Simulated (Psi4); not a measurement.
**InHCl2 (SMILES [Cl][InH][Cl]): MN15/def2-TZVP (core potential, sweep point 3)**

What is the vertical ionisation energy of InHCl2 at MN15/def2-TZVP (core potential, sweep point 3)? 

Program for the calculation: Psi4 1.11.

4 further runs of the same task are left out: 4 set aside as unsound or not needed.

## (1) The structure to begin with

InHCl2 has 4 atoms, charge 0, and is taken as a singlet. SMILES: `[Cl][InH][Cl]`. Geometry: relaxed at PBE0-D4/def2-TZVP.

Bond lengths: Cl1–In2 2.312 Å, In2–Cl3 2.312 Å, In2–H4 1.694 Å. Angles: Cl1–In2–Cl3 111.9°, Cl1–In2–H4 124.1°, Cl3–In2–H4 124.1°.

## (2) A single-point energy at MN15/def2-TZVP (core potential, sweep point 3)

cl2hin.py

```python
import psi4

psi4.set_memory('1600 MB')
psi4.set_num_threads(1)
psi4.core.set_output_file('output.dat', False)

mol = psi4.geometry("""
Cl    -1.807300     0.708800    -0.992600
In     0.149700     0.132200     0.095600
Cl     0.538000    -2.146000     0.019800
H      1.175200     1.244600     0.856900
symmetry c1
""")

options = {'basis': 'def2-TZVP', 'puream': True, 'scf_type': 'pk', 'dft_radial_points': 35, 'dft_spherical_points': 110}
psi4.set_options(options)

e_tot = psi4.energy("mn15")
print(f'total energy {e_tot:.8f} hartree = {e_tot * 27.211386:.5f} eV')
```

Launch:

```sh
$ python cl2hin.py
```

output.dat:

```text
[...]
    !!!  WARNING: ECP capability is in beta. Please check occupations closely.  !!!
[...]
  Running in c1 symmetry.
[...]
  Nuclear repulsion =  214.953731184277160
[...]
  Multiplicity = 1
[...]
  Nalpha       = 28
  Nbeta        = 28
[...]
    Number of basis functions: 130
[...]
   @RKS iter   1: -1110.56143817061343   -1.00891e+00   5.03377e-03 ADIIS/DIIS
[...]
   @RKS iter   8: -1110.69150416197908   -1.95769e-08   3.86249e-07 DIIS
[...]
    Orbital Energies [Eh]
    ---------------------
    Doubly Occupied:
       1A   -100.346608     2A   -100.346599     3A     -9.151637
       4A     -9.151620     5A     -7.169404     6A     -7.169397
       7A     -7.162766     8A     -7.162760     9A     -7.161404
      10A     -7.161396    11A     -4.588380    12A     -3.076693
      13A     -3.064723    14A     -3.062114    15A     -0.885058
      16A     -0.883836    17A     -0.863835    18A     -0.862988
      19A     -0.861348    20A     -0.822091    21A     -0.802346
      22A     -0.500666    23A     -0.404134    24A     -0.398034
      25A     -0.377929    26A     -0.363247    27A     -0.357222
      28A     -0.355461
[...]
  @RKS Final Energy: -1110.69150416197908
   => Energetics <=
    Nuclear Repulsion Energy =            214.9537311842771601
    One-Electron Energy =               -2035.5390686113673837
    Two-Electron Energy =                 751.6448305792548581
    DFT Exchange-Correlation Energy =     -41.7509973141433619
    Empirical Dispersion Energy =           0.0000000000000000
    VV10 Nonlocal Energy =                  0.0000000000000000
    Total Energy =                      -1110.6915041619788553
[...]
 Multipole Moments:
 ------------------------------------------------------------------------------------
     Multipole            Electronic (a.u.)      Nuclear  (a.u.)        Total (a.u.)
 ------------------------------------------------------------------------------------
 L = 1.  Multiply by 2.5417464519 to convert [e a0] to [Debye]
 Dipole X            :         18.4312035          -17.8102192            0.6209843
 Dipole Y            :         19.9927627          -19.3190719            0.6736908
 Dipole Z            :         13.6756490          -13.2149844            0.4606647
 Magnitude           :                                                    1.0255207
[...]
```

On the terminal:

```text
total energy -1110.69150416 hartree = -30223.45525 eV
```

Wall time 6 s (1 thread of Intel Xeon 6975P-C (Granite Rapids), shared host); peak memory 0.85 GiB.

## (3) The doublet cation

cl2hin.py

```python
import psi4

psi4.set_memory(1600000000)
psi4.set_num_threads(1)
psi4.core.set_output_file('cl2hin.out', False)

molecule = psi4.geometry("""
1 2
Cl    -1.807300     0.708800    -0.992600
In     0.149700     0.132200     0.095600
Cl     0.538000    -2.146000     0.019800
H      1.175200     1.244600     0.856900
symmetry c1
""")

options = {'basis': 'def2-TZVP', 'reference': 'uks', 'puream': True, 'scf_type': 'pk', 'dft_radial_points': 35, 'dft_spherical_points': 110, 'maxiter': 150}
psi4.set_options(options)

e, wfn = psi4.energy("mn15", return_wfn=True)
print('E =', round(e, 9))
```

Launch:

```sh
$ python cl2hin.py
```

cl2hin.out:

```text
[...]
    !!!  WARNING: ECP capability is in beta. Please check occupations closely.  !!!
[...]
  Running in c1 symmetry.
[...]
  Nuclear repulsion =  214.953731184277160
[...]
  Multiplicity = 2
[...]
  Nalpha       = 28
  Nbeta        = 27
[...]
    Number of basis functions: 130
[...]
   @UKS iter   1: -1110.20920165359780   -6.56672e-01   4.07263e-03 DIIS/ADIIS
[...]
   @UKS iter  15: -1110.27851652690219   -1.57511e-07   6.81989e-07 DIIS
[...]
   @S^2 Observed:                7.603373691E-01
[...]
    Orbital Energies [Eh]
    ---------------------
    Alpha Occupied:
       1A   -100.602174     2A   -100.602166     3A     -9.404857
       4A     -9.404842     5A     -7.425407     6A     -7.425395
       7A     -7.416155     8A     -7.416141     9A     -7.411779
      10A     -7.411777    11A     -4.815758    12A     -3.301625
      13A     -3.292741    14A     -3.290884    15A     -1.118901
      16A     -1.115454    17A     -1.091689    18A     -1.088505
      19A     -1.086916    20A     -1.057116    21A     -1.039400
      22A     -0.727760    23A     -0.636523    24A     -0.636091
      25A     -0.607109    26A     -0.598445    27A     -0.595778
      28A     -0.595012
    Alpha Virtual:
[...]
  @UKS Final Energy: -1110.27851652690219
   => Energetics <=
    Nuclear Repulsion Energy =            214.9537311842771601
    One-Electron Energy =               -2022.2485504249168571
    Two-Electron Energy =                 738.5694564580397810
    DFT Exchange-Correlation Energy =     -41.5531537443023566
    Empirical Dispersion Energy =           0.0000000000000000
    VV10 Nonlocal Energy =                  0.0000000000000000
    Total Energy =                      -1110.2785165269021945
[...]
 Multipole Moments:
 ------------------------------------------------------------------------------------
     Multipole            Electronic (a.u.)      Nuclear  (a.u.)        Total (a.u.)
 ------------------------------------------------------------------------------------
 L = 1.  Multiply by 2.5417464519 to convert [e a0] to [Debye]
 Dipole X            :         18.2322450          -17.8102192            0.4220258
 Dipole Y            :         19.7766378          -19.3190719            0.4575659
 Dipole Z            :         13.5278138          -13.2149844            0.3128294
 Magnitude           :                                                    0.6966596
[...]
```

On the terminal:

```text
E = -1110.278516527
```

It took 11 s on 1 thread of Intel Xeon 6975P-C (Granite Rapids), shared host; peak memory 0.85 GiB.

## (4) Summary of results

Level: MN15/def2-TZVP (core potential, sweep point 3).

```
                                          quantity           value
                      singlet InHCl2: total energy  -1110.69150 Eh
                     singlet InHCl2: dipole moment          2.61 D
                       singlet InHCl2: HOMO energy        -9.67 eV
                       singlet InHCl2: LUMO energy        -1.55 eV
                     singlet InHCl2: HOMO–LUMO gap         8.12 eV
                      doublet cation: total energy  -1110.27852 Eh
doublet cation: HOMO energy (highest over α and β)       -14.99 eV
 doublet cation: LUMO energy (lowest over α and β)       -12.79 eV
                              doublet cation: ⟨S²⟩           0.760
vertical ionisation energy (to the doublet cation)       11.238 eV
```

What this shows: The vertical ionisation energy comes to 11.24 eV (259 kcal/mol). The negative HOMO energy of the first species, 9.67 eV, lies 1.57 eV below that difference.
